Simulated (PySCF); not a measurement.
# At⁺: excitation energy in aug-cc-pVQZ-PP plus 1 even-tempered diffuse shell per l with ECP60

Wanted: the excitation energy of astatine, up a ladder of methods.

The numbers are computed with PySCF 2.14.0 (unrestricted determinants in a Gaussian basis, no spin-orbit coupling in the energies), except any that are marked as measured or tabulated.

## (1) Starting point

| Quantity | Value |
| --- | --- |
| Element | astatine (Z = 85) |
| Basis | aug-cc-pVQZ-PP with one added diffuse shell each of s, p, d, f, g type with ECP60MDF (8s8p6d4f3g, 117 functions) |
| Hamiltonian | scalar relativity through the core potential |
| State 1 | At⁺: [Xe] 4f14 5d10 6s2 6p3 6d1, high-spin 5D determinant (an excited configuration) |
| Needed too, but not shown | At⁺ [Xe] 4f14 5d10 6s2 6p4 (3P) |
| Methods | UHF, LDA, PBE, PBE0, r2SCAN, r2SCANh, TPSSh, M06-2X, MP2 |
| Core shells frozen in the correlated runs | valence: 5s2 5p6 5d10 (for At⁺) |

The outer shells:

At+ [Xe] 4f14 5d10 6s2 6p3 6d1
```
[Xe] core
4f [↑↓][↑↓][↑↓][↑↓][↑↓][↑↓][↑↓]
5d [↑↓][↑↓][↑↓][↑↓][↑↓]
6s [↑↓]
6p [↑ ][↑ ][↑ ]
6d [↑ ][  ][  ][  ][  ]
```

The runs were made by one driver on top of PySCF. The scripts below sum up each run's settings (the driver also hands on starting orbitals that pick excited configurations, and frozen orbitals as a list rather than a count), and the logs come from the driver's own runs. The driver starts from symmetry-adapted Hartree-Fock orbitals, holds the occupation by maximum overlap and uses a logarithmic radial grid for functionals, so a plain start would take other cycles.

The integrals over 117 functions and the set-up took 2.3 s of CPU time.

## (2) At⁺ [Xe] 4f14 5d10 6s2 6p3 6d1

Level: UHF.

File input.py:

```python
from pyscf import gto, scf, dft, mp, cc
import basis_set_exchange as bse
txt = bse.get_basis("aug-cc-pVQZ-PP", elements=["At"], fmt="nwchem", header=False, augment_diffuse=1)
cut = txt.index("\nECP")
mol = gto.M(atom="At 0 0 0", charge=1, spin=4, symmetry="D2h",
            basis=gto.basis.parse(txt[:cut]),
            ecp={"At": gto.basis.parse_ecp(txt[cut:])})
mf = scf.UHF(mol)
mf.irrep_nelec = {'Ag': (4, 4), 'B1g': (2, 1), 'B2g': (1, 1), 'B3g': (1, 1), 'B1u': (2, 1), 'B2u': (2, 1), 'B3u': (2, 1)}
mf.kernel()
```

Output:

```text
damping factor = 0
level_shift factor = 0
DIIS = <class 'pyscf.scf.diis.CDIIS'>
diis_start_cycle = 1
diis_space = 10
diis_damp = 0
SCF conv_tol = 1e-09
SCF conv_tol_grad = None
number electrons alpha = 14  beta = 10
cycle= 1 E= -260.69580643146  delta_E= -0.00149  |g|= 0.0108  |ddm|= 0.0371
cycle= 2 E= -260.695948108945  delta_E= -0.000142  |g|= 0.00392  |ddm|= 0.0116
cycle= 3 E= -260.695972939034  delta_E= -2.48e-05  |g|= 0.000627  |ddm|= 0.00817
cycle= 4 E= -260.695974082731  delta_E= -1.14e-06  |g|= 0.000209  |ddm|= 0.00273
cycle= 5 E= -260.695974203288  delta_E= -1.21e-07  |g|= 6.66e-05  |ddm|= 0.00108
cycle= 6 E= -260.695974217128  delta_E= -1.38e-08  |g|= 5.82e-06  |ddm|= 0.000433
cycle= 7 E= -260.69597421723  delta_E= -1.02e-10  |g|= 4.79e-07  |ddm|= 3.94e-05
converged SCF energy = -260.69597421723  <S^2> = 6.0042573  2S+1 = 5.0017026
```

It used 3.9 s of CPU time after the integrals (shared host).

Orbital energies by shell (radii are means over both spins):

| shell | electrons | mean orbital energy (eV) | spread (eV) | rms radius (bohr) |
| --- | --- | --- | --- | --- |
| 5s α | 1 | -225.05 | 0 | 0.851 |
| 5s β | 1 | -224.28 | 0 | 0.851 |
| 5p α | 3 | -151.24 | 0.039 | 0.960 |
| 5p β | 3 | -150.59 | 0.145 | 0.960 |
| 5d α | 5 | -62.002 | 0.220 | 1.19 |
| 5d β | 5 | -61.305 | 0.206 | 1.19 |
| 6s α | 1 | -39.126 | 0 | 2.05 |
| 6s β | 1 | -31.853 | 0 | 2.05 |
| 6p α | 3 | -22.317 | 0.132 | 2.56 |
| 6d α | 1 | -7.671 | 0 | 4.42 |

⟨S²⟩ = 6.004, ⟨L²⟩ = 6.04.

Energies and moments cover only the electrons outside the core potential. Spin-orbit coupling is strong in this species (close to jj coupling), so the high-spin LS determinant is a model state, not a physical level.

Level: LDA.

Changes to input.py:

```diff
@@ -7,3 +7,3 @@
             ecp={"At": gto.basis.parse_ecp(txt[cut:])})
-mf = scf.UHF(mol)
+mf = dft.UKS(mol, xc="LDA,VWN")
 mf.irrep_nelec = {'Ag': (4, 4), 'B1g': (2, 1), 'B2g': (1, 1), 'B3g': (1, 1), 'B1u': (2, 1), 'B2u': (2, 1), 'B3u': (2, 1)}
```

Output:

```text
damping factor = 0
level_shift factor = 0
DIIS = <class 'pyscf.scf.diis.CDIIS'>
diis_start_cycle = 1
diis_space = 10
diis_damp = 0
SCF conv_tol = 1e-09
SCF conv_tol_grad = None
number electrons alpha = 14  beta = 10
XC functionals = LDA,VWN
    P. A. M. Dirac.,  Math. Proc. Cambridge Philos. Soc. 26, 376 (1930)
    F. Bloch.,  Z. Phys. 57, 545 (1929)
    S. H. Vosko, L. Wilk, and M. Nusair.,  Can. J. Phys. 58, 1200 (1980)
cycle= 1 E= -261.4160888491  delta_E= -0.012  |g|= 0.0359  |ddm|= 0.675
cycle= 2 E= -261.416271075922  delta_E= -0.000182  |g|= 0.0194  |ddm|= 0.106
cycle= 3 E= -261.416336327521  delta_E= -6.53e-05  |g|= 0.00203  |ddm|= 0.042
cycle= 4 E= -261.416338047482  delta_E= -1.72e-06  |g|= 5.79e-05  |ddm|= 0.00648
cycle= 5 E= -261.416338048918  delta_E= -1.44e-09  |g|= 6.12e-06  |ddm|= 0.000157
cycle= 6 E= -261.416338048938  delta_E= -1.98e-11  |g|= 2.88e-07  |ddm|= 1.34e-05
converged SCF energy = -261.416338048938  <S^2> = 6.0007303  2S+1 = 5.0002921
```

CPU time 2.4 s on a shared host, the integrals not counted.

Level: PBE.

Changes to input.py:

```diff
@@ -7,3 +7,3 @@
             ecp={"At": gto.basis.parse_ecp(txt[cut:])})
-mf = dft.UKS(mol, xc="LDA,VWN")
+mf = dft.UKS(mol, xc="PBE")
 mf.irrep_nelec = {'Ag': (4, 4), 'B1g': (2, 1), 'B2g': (1, 1), 'B3g': (1, 1), 'B1u': (2, 1), 'B2u': (2, 1), 'B3u': (2, 1)}
```

Output:

```text
damping factor = 0
level_shift factor = 0
DIIS = <class 'pyscf.scf.diis.CDIIS'>
diis_start_cycle = 1
diis_space = 10
diis_damp = 0
SCF conv_tol = 1e-09
SCF conv_tol_grad = None
number electrons alpha = 14  beta = 10
XC functionals = PBE
    J. P. Perdew, K. Burke, and M. Ernzerhof.,  Phys. Rev. Lett. 77, 3865 (1996)
    J. P. Perdew, K. Burke, and M. Ernzerhof.,  Phys. Rev. Lett. 78, 1396 (1997)
    J. P. Perdew, K. Burke, and M. Ernzerhof.,  Phys. Rev. Lett. 77, 3865 (1996)
    J. P. Perdew, K. Burke, and M. Ernzerhof.,  Phys. Rev. Lett. 78, 1396 (1997)
cycle= 1 E= -261.775266664148  delta_E= -0.00885  |g|= 0.0105  |ddm|= 0.622
cycle= 2 E= -261.775341786284  delta_E= -7.51e-05  |g|= 0.00813  |ddm|= 0.0565
cycle= 3 E= -261.775366053973  delta_E= -2.43e-05  |g|= 0.000936  |ddm|= 0.0224
cycle= 4 E= -261.775366331135  delta_E= -2.77e-07  |g|= 4.36e-05  |ddm|= 0.00273
cycle= 5 E= -261.775366333105  delta_E= -1.97e-09  |g|= 6.28e-06  |ddm|= 0.000179
cycle= 6 E= -261.775366333126  delta_E= -2.11e-11  |g|= 4.73e-07  |ddm|= 1.92e-05
converged SCF energy = -261.775366333126  <S^2> = 6.0010794  2S+1 = 5.0004317
```

CPU time 3.2 s on a shared host, the integrals not counted.

Level: PBE0.

Changes to input.py:

```diff
@@ -7,3 +7,3 @@
             ecp={"At": gto.basis.parse_ecp(txt[cut:])})
-mf = dft.UKS(mol, xc="PBE")
+mf = dft.UKS(mol, xc="PBE0")
 mf.irrep_nelec = {'Ag': (4, 4), 'B1g': (2, 1), 'B2g': (1, 1), 'B3g': (1, 1), 'B1u': (2, 1), 'B2u': (2, 1), 'B3u': (2, 1)}
```

Output:

```text
damping factor = 0
level_shift factor = 0
DIIS = <class 'pyscf.scf.diis.CDIIS'>
diis_start_cycle = 1
diis_space = 10
diis_damp = 0
SCF conv_tol = 1e-09
SCF conv_tol_grad = None
number electrons alpha = 14  beta = 10
XC functionals = PBE0
    C. Adamo and V. Barone.,  J. Chem. Phys. 110, 6158 (1999)
    M. Ernzerhof and G. E. Scuseria.,  J. Chem. Phys. 110, 5029 (1999)
cycle= 1 E= -261.760612486403  delta_E= -0.0057  |g|= 0.0109  |ddm|= 0.452
cycle= 2 E= -261.760667499928  delta_E= -5.5e-05  |g|= 0.00617  |ddm|= 0.031
cycle= 3 E= -261.760676728953  delta_E= -9.23e-06  |g|= 0.000794  |ddm|= 0.0164
cycle= 4 E= -261.760676915528  delta_E= -1.87e-07  |g|= 8.3e-05  |ddm|= 0.00159
cycle= 5 E= -261.760676919259  delta_E= -3.73e-09  |g|= 4.35e-06  |ddm|= 0.000201
cycle= 6 E= -261.760676919282  delta_E= -2.22e-11  |g|= 3.74e-07  |ddm|= 1.46e-05
converged SCF energy = -261.760676919282  <S^2> = 6.0015402  2S+1 = 5.000616
```

It used 4.8 s of CPU time after the integrals (shared host).

Level: r2SCAN.

Changes to input.py:

```diff
@@ -7,3 +7,3 @@
             ecp={"At": gto.basis.parse_ecp(txt[cut:])})
-mf = dft.UKS(mol, xc="PBE0")
+mf = dft.UKS(mol, xc="R2SCAN")
 mf.irrep_nelec = {'Ag': (4, 4), 'B1g': (2, 1), 'B2g': (1, 1), 'B3g': (1, 1), 'B1u': (2, 1), 'B2u': (2, 1), 'B3u': (2, 1)}
```

Output:

```text
damping factor = 0
level_shift factor = 0
DIIS = <class 'pyscf.scf.diis.CDIIS'>
diis_start_cycle = 1
diis_space = 10
diis_damp = 0
SCF conv_tol = 1e-09
SCF conv_tol_grad = None
number electrons alpha = 14  beta = 10
XC functionals = R2SCAN
    J. W. Furness, A. D. Kaplan, J. Ning, J. P. Perdew, and J. Sun.,  J. Phys. Chem. Lett. 11, 8208-8215 (2020)
    J. W. Furness, A. D. Kaplan, J. Ning, J. P. Perdew, and J. Sun.,  J. Phys. Chem. Lett. 11, 9248-9248 (2020)
    J. W. Furness, A. D. Kaplan, J. Ning, J. P. Perdew, and J. Sun.,  J. Phys. Chem. Lett. 11, 8208-8215 (2020)
    J. W. Furness, A. D. Kaplan, J. Ning, J. P. Perdew, and J. Sun.,  J. Phys. Chem. Lett. 11, 9248-9248 (2020)
cycle= 1 E= -261.867696363117  delta_E= -0.00659  |g|= 0.0147  |ddm|= 0.538
cycle= 2 E= -261.867764354939  delta_E= -6.8e-05  |g|= 0.0109  |ddm|= 0.0557
cycle= 3 E= -261.867794534129  delta_E= -3.02e-05  |g|= 0.000461  |ddm|= 0.0247
cycle= 4 E= -261.867794699734  delta_E= -1.66e-07  |g|= 0.000133  |ddm|= 0.00214
cycle= 5 E= -261.86779470944  delta_E= -9.71e-09  |g|= 5.9e-06  |ddm|= 0.000515
cycle= 6 E= -261.867794709476  delta_E= -3.55e-11  |g|= 6.59e-07  |ddm|= 4.96e-05
converged SCF energy = -261.867794709476  <S^2> = 6.002765  2S+1 = 5.0011059
```

CPU time 8.8 s on a shared host, the integrals not counted.

Level: r2SCANh.

Changes to input.py:

```diff
@@ -7,3 +7,3 @@
             ecp={"At": gto.basis.parse_ecp(txt[cut:])})
-mf = dft.UKS(mol, xc="R2SCAN")
+mf = dft.UKS(mol, xc="HYB_MGGA_XC_R2SCANH")
 mf.irrep_nelec = {'Ag': (4, 4), 'B1g': (2, 1), 'B2g': (1, 1), 'B3g': (1, 1), 'B1u': (2, 1), 'B2u': (2, 1), 'B3u': (2, 1)}
```

Output:

```text
damping factor = 0
level_shift factor = 0
DIIS = <class 'pyscf.scf.diis.CDIIS'>
diis_start_cycle = 1
diis_space = 10
diis_damp = 0
SCF conv_tol = 1e-09
SCF conv_tol_grad = None
number electrons alpha = 14  beta = 10
XC functionals = HYB_MGGA_XC_R2SCANH
    M. Bursch, H. Neugebauer, S. Ehlert, and S. Grimme.,  J. Chem. Phys. 156, 134105 (2022)
cycle= 1 E= -261.84654984917  delta_E= -0.00579  |g|= 0.0138  |ddm|= 0.492
cycle= 2 E= -261.846613078345  delta_E= -6.32e-05  |g|= 0.00923  |ddm|= 0.0422
cycle= 3 E= -261.846633424486  delta_E= -2.03e-05  |g|= 0.000481  |ddm|= 0.0212
cycle= 4 E= -261.846633581578  delta_E= -1.57e-07  |g|= 0.000109  |ddm|= 0.00166
cycle= 5 E= -261.846633587662  delta_E= -6.08e-09  |g|= 6.32e-06  |ddm|= 0.000403
cycle= 6 E= -261.846633587707  delta_E= -4.47e-11  |g|= 5.33e-07  |ddm|= 4.62e-05
converged SCF energy = -261.846633587707  <S^2> = 6.0027539  2S+1 = 5.0011014
```

CPU time 10 s on a shared host, the integrals not counted.

Level: TPSSh.

Changes to input.py:

```diff
@@ -7,3 +7,3 @@
             ecp={"At": gto.basis.parse_ecp(txt[cut:])})
-mf = dft.UKS(mol, xc="HYB_MGGA_XC_R2SCANH")
+mf = dft.UKS(mol, xc="TPSSH")
 mf.irrep_nelec = {'Ag': (4, 4), 'B1g': (2, 1), 'B2g': (1, 1), 'B3g': (1, 1), 'B1u': (2, 1), 'B2u': (2, 1), 'B3u': (2, 1)}
```

Output:

```text
damping factor = 0
level_shift factor = 0
DIIS = <class 'pyscf.scf.diis.CDIIS'>
diis_start_cycle = 1
diis_space = 10
diis_damp = 0
SCF conv_tol = 1e-09
SCF conv_tol_grad = None
number electrons alpha = 14  beta = 10
XC functionals = TPSSH
    V. N. Staroverov, G. E. Scuseria, J. Tao, and J. P. Perdew.,  J. Chem. Phys. 119, 12129 (2003)
cycle= 1 E= -261.674920390524  delta_E= -0.00647  |g|= 0.00819  |ddm|= 0.508
cycle= 2 E= -261.674964629085  delta_E= -4.42e-05  |g|= 0.00271  |ddm|= 0.0282
cycle= 3 E= -261.674967291675  delta_E= -2.66e-06  |g|= 0.00148  |ddm|= 0.0123
cycle= 4 E= -261.674967798402  delta_E= -5.07e-07  |g|= 6.29e-05  |ddm|= 0.00292
cycle= 5 E= -261.6749678019  delta_E= -3.5e-09  |g|= 3.79e-06  |ddm|= 0.000221
cycle= 6 E= -261.674967801913  delta_E= -1.32e-11  |g|= 4.44e-07  |ddm|= 1.58e-05
converged SCF energy = -261.674967801913  <S^2> = 6.0014212  2S+1 = 5.0005685
```

CPU time 10 s on a shared host, the integrals not counted.

Level: M06-2X.

Changes to input.py:

```diff
@@ -7,3 +7,3 @@
             ecp={"At": gto.basis.parse_ecp(txt[cut:])})
-mf = dft.UKS(mol, xc="TPSSH")
+mf = dft.UKS(mol, xc="M062X")
 mf.irrep_nelec = {'Ag': (4, 4), 'B1g': (2, 1), 'B2g': (1, 1), 'B3g': (1, 1), 'B1u': (2, 1), 'B2u': (2, 1), 'B3u': (2, 1)}
```

Output:

```text
damping factor = 0
level_shift factor = 0
DIIS = <class 'pyscf.scf.diis.CDIIS'>
diis_start_cycle = 1
diis_space = 10
diis_damp = 0
SCF conv_tol = 1e-09
SCF conv_tol_grad = None
number electrons alpha = 14  beta = 10
XC functionals = M062X
    Y. Zhao and D. G. Truhlar.,  Theor. Chem. Acc. 120, 215 (2008)
    Y. Zhao and D. G. Truhlar.,  Theor. Chem. Acc. 120, 215 (2008)
cycle= 1 E= -261.642581802759  delta_E= -0.0108  |g|= 0.0185  |ddm|= 1.45
cycle= 2 E= -261.64276294748  delta_E= -0.000181  |g|= 0.00302  |ddm|= 0.087
cycle= 3 E= -261.642771778943  delta_E= -8.83e-06  |g|= 0.000406  |ddm|= 0.0173
cycle= 4 E= -261.642772103598  delta_E= -3.25e-07  |g|= 7.72e-05  |ddm|= 0.00332
cycle= 5 E= -261.64277212169  delta_E= -1.81e-08  |g|= 1.85e-05  |ddm|= 0.000598
cycle= 6 E= -261.642772122449  delta_E= -7.59e-10  |g|= 6.68e-06  |ddm|= 0.000129
converged SCF energy = -261.642772122449  <S^2> = 6.0037939  2S+1 = 5.0015173
```

CPU time 10 s on a shared host, the integrals not counted.

Level: MP2 (valence).

Changes to input.py:

```diff
@@ -7,4 +7,5 @@
             ecp={"At": gto.basis.parse_ecp(txt[cut:])})
-mf = dft.UKS(mol, xc="M062X")
+mf = scf.UHF(mol)
 mf.irrep_nelec = {'Ag': (4, 4), 'B1g': (2, 1), 'B2g': (1, 1), 'B3g': (1, 1), 'B1u': (2, 1), 'B2u': (2, 1), 'B3u': (2, 1)}
 mf.kernel()
+mp.UMP2(mf, frozen=9).kernel()
```

The driver printed no log here.

It used 1.1 s of CPU time after the integrals (shared host).

With 6 electrons correlated, the MP2 correlation energy is -0.06919 hartree (-0.02311 same spin, -0.04609 opposite spin); the SCS form gives -0.06301. Largest pairs of shells: 6s-6p -0.0367, 6p-6p -0.0107, 6p-6d -0.0083, 6s-6s -0.0075, 6s-6d -0.0060.

Radial density 4πr²ρ of At⁺ at UHF, the electrons outside the core potential:

| r (bohr) | density | spin density |
| --- | --- | --- |
| 0.00475 | 1.21e-05 | 0.000 |
| 0.00799 | 2.98e-05 | 0.000 |
| 0.0134 | 6.41e-05 | 0.000 |
| 0.0226 | 0.000121 | 0.000 |
| 0.0380 | 0.000190 | 0.000 |
| 0.0640 | 0.000337 | 0.000 |
| 0.108 | 0.00134 | 0.000 |
| 0.181 | 0.0132 | 0.000 |
| 0.304 | 0.285 | 0.007 |
| 0.512 | 7.12 | 0.171 |
| 0.861 | 24.2 | 0.165 |
| 1.45 | 8.79 | 0.666 |
| 2.44 | 2.71 | 1.765 |
| 4.10 | 0.474 | 0.451 |
| 6.89 | 0.0507 | 0.051 |
| 11.6 | 0.000565 | 0.001 |

## (3) The energy differences

Excitation energy: At⁺ [Xe] 4f14 5d10 6s2 6p4 (3P) → At⁺ [Xe] 4f14 5d10 6s2 6p3 6d1 (5D).

| method | value (eV) |
| --- | --- |
| UHF | 9.132 |
| LDA | 9.848 |
| PBE | 9.509 |
| PBE0 | 9.608 |
| r2SCAN | 9.677 |
| r2SCANh | 9.701 |
| TPSSh | 9.645 |
| M06-2X | 9.744 |
| MP2 (valence) | 9.603 |
| SCS-MP2 (valence) | 9.804 |

Spin-orbit coupling is strong in these open shells (close to jj coupling). The scalar numbers leave it out, so it can dominate the gap to the real levels.

The differences also use runs on At⁺ [Xe] 4f14 5d10 6s2 6p4 (3P), which are not shown here.

## (4) Outcome

```
                                           quantity                              value
excitation energy, At⁺ → [Xe] 4f14 5d10 6s2 6p3 6d1  UHF 9.132, MP2 (valence) 9.603 eV
```

In words: The methods span 0.717 eV, from UHF (9.132) to LDA (9.848). No reference value is at hand in this session. All values hold for this basis alone; no basis-set limit was taken.
